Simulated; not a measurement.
**BrH6PSi2: atomisation energy**

How much energy holds BrH6PSi2 together? A script is to give an atomisation energy; the system is BrH6PSi2. SMILES: [SiH3]P[SiH2]Br.

All numbers are computed with an electronic-structure code, driven from Python. Level of theory: r2SCAN/6-31G*.

## Step 1: The system

Bond lengths: Si1–P2 2.203 Å, P2–Si3 2.202 Å, Si3–Br4 2.210 Å, Si1–H5 1.481 Å, Si1–H6 1.482 Å, Si1–H7 1.483 Å, P2–H8 1.413 Å, Si3–H9 1.483 Å, Si3–H10 1.483 Å. Angles (14 of 15 angles, heavy atoms first): Si1–P2–Si3 95.3°, P2–Si3–Br4 110.0°, Si1–P2–H8 98.3°, Si3–P2–H8 97.9°, P2–Si1–H5 110.4°, P2–Si1–H6 109.0°, P2–Si1–H7 108.5°, P2–Si3–H9 107.9°, P2–Si3–H10 111.2°, Br4–Si3–H9 108.0°, Br4–Si3–H10 110.6°, H5–Si1–H6 110.2°, H5–Si1–H7 109.2°, H6–Si1–H7 109.6°.

No structure file is read: the coordinates are typed or built in the script.

## Step 2: Script

Contents of brh6psi2_tae.py:

```python
from collections import Counter

import dft


def energy(molecule, charge=0, unpaired=0):
    calc = (
        molecule.calculation()
        .basis(gaussian="6-31G*")
        .functional("r2scan")
    )
    if charge:
        calc = calc.charge(charge)
    if unpaired:
        calc = calc.spin("collinear", total=unpaired)
    report = calc.run(threads=1).report
    if report["published_state_doubts"]:
        print("  doubts:", report["published_state_doubts"])
    return report["free_energy_ev"]


def main() -> None:
    system = (
        dft.Crystal.molecule()
        .atom("Si", (-1.6568, 0.0236, 0.0715))
        .atom("P", (-0.0021, -1.0935, -0.8597))
        .atom("Si", (1.5811, -0.1708, 0.3611))
        .atom("Br", (2.0027, 1.8722, -0.3692))
        .atom("H", (-1.3888, 1.4793, 0.0212))
        .atom("H", (-1.809, -0.4208, 1.4776))
        .atom("H", (-2.9014, -0.2684, -0.6792))
        .atom("H", (0.1557, -0.2976, -2.0162))
        .atom("H", (2.813, -0.9797, 0.1972))
        .atom("H", (1.2058, -0.1445, 1.7957))
    )

    unpaired = {"Si": 2, "P": 3, "Br": 1, "H": 1}
    counts = Counter(site.symbol for site in system.cartesian_sites)
    atom_energy = {s: energy(dft.Crystal.molecule().atom(s, (0, 0, 0)), 0, unpaired[s]) for s in counts}
    whole = energy(system, 0, 0)
    for s, e in atom_energy.items():
        print(f"{s:2s} x{counts[s]}  {e:14.5f} eV")
    print(f"BrH6PSi2: {whole:.5f} eV")
    split = sum(counts[s] * e for s, e in atom_energy.items()) - whole
    print(f"atomisation energy (no zero-point term): {23.060548 * split:.1f} kcal/mol, {split / sum(counts.values()):.3f} eV an atom")


if __name__ == "__main__":
    main()
```

## Step 3: What the engine is handed

The engine receives this input (first run):

```yaml
crystal:
  periodic: [false, false, false]
  atoms:
    - { symbol: Si, position_ang: [0.0, 0.0, 0.0] }
basis:
  gaussian:
    orbitals: "6-31G*"
hamiltonian:
  xc: r2scan
magnetization:
  spin_polarized: true
  initial_magnetization: 2.0
```

## Step 4: Running it

Launch:

```sh
$ python brh6psi2_tae.py
```

The program printed:

```text
Si x2     -7872.84156 eV
P  x1     -9284.99024 eV
Br x1    -70036.24810 eV
H  x6       -13.55744 eV
BrH6PSi2: -95176.96898 eV
atomisation energy (no zero-point term): 661.9 kcal/mol, 2.870 eV an atom
```

Run time: 14 s. Hardware: 1 thread of Arm Neoverse V2, shared host; peak memory 0.23 GiB.

## Step 5: Inputs of later runs

The engine's inputs for some of the other runs:

Run 3, against run 1:

```diff
@@ -4 +4 @@
-    - { symbol: Si, position_ang: [0.0, 0.0, 0.0] }
+    - { symbol: Br, position_ang: [0.0, 0.0, 0.0] }
@@ -12 +12 @@
-  initial_magnetization: 2.0
+  initial_magnetization: 1.0
```

Run 4, against run 1:

```diff
@@ -4 +4 @@
-    - { symbol: Si, position_ang: [0.0, 0.0, 0.0] }
+    - { symbol: H, position_ang: [0.0, 0.0, 0.0] }
@@ -12 +12 @@
-  initial_magnetization: 2.0
+  initial_magnetization: 1.0
```

Run 5, against run 1:

```diff
@@ -4 +4,10 @@
-    - { symbol: Si, position_ang: [0.0, 0.0, 0.0] }
+    - { symbol: Si, position_ang: [-1.6568, 0.0236, 0.0715] }
+    - { symbol: P, position_ang: [-0.0021, -1.0935, -0.8597] }
+    - { symbol: Si, position_ang: [1.5811, -0.1708, 0.3611] }
+    - { symbol: Br, position_ang: [2.0027, 1.8722, -0.3692] }
+    - { symbol: H, position_ang: [-1.3888, 1.4793, 0.0212] }
+    - { symbol: H, position_ang: [-1.809, -0.4208, 1.4776] }
+    - { symbol: H, position_ang: [-2.9014, -0.2684, -0.6792] }
+    - { symbol: H, position_ang: [0.1557, -0.2976, -2.0162] }
+    - { symbol: H, position_ang: [2.813, -0.9797, 0.1972] }
+    - { symbol: H, position_ang: [1.2058, -0.1445, 1.7957] }
@@ -10,3 +18,0 @@
-magnetization:
-  spin_polarized: true
-  initial_magnetization: 2.0
```

## Step 6: What each run gave

From the records of these 5 runs:

| run | system | unpaired or total moment | energy (eV) | <S²> | SCF cycles | CPU time (s) |
| --- | --- | --- | --- | --- | --- | --- |
| 1 | Si | 2 | -7872.8416 | 2.00 | 32 | 1.1 |
| 2 | P | 3 | -9284.9902 | 3.75 | 11 | 0.63 |
| 3 | Br | 1 | -70036.2481 | 0.75 | 37 | 2.5 |
| 4 | H | 1 | -13.5574 | 0.75 | 7 | 0.25 |
| 5 | BrH6PSi2 | not set | -95176.9690 | 0.00 | 16 | 8.7 |

Totals carry meaning only in balanced differences at one level of theory.

## Step 7: Summary of results

```
                         quantity           value
atomisation energy, no zero point  661.9 kcal/mol
                    runs compared               5
```

**Reading.** Zero-point motion and spin-orbit terms of the atoms are left out, and both would lower it. 661.9 kcal/mol from the electronic energies, without the zero-point term. What to keep in mind:
- The geometry is a force-field or estimated start, not a minimum of this method, and the basis set is short of its limit. All parts are taken at fixed geometry, without zero-point energy.
- The spin-orbit lowering of heavy atoms is left out.
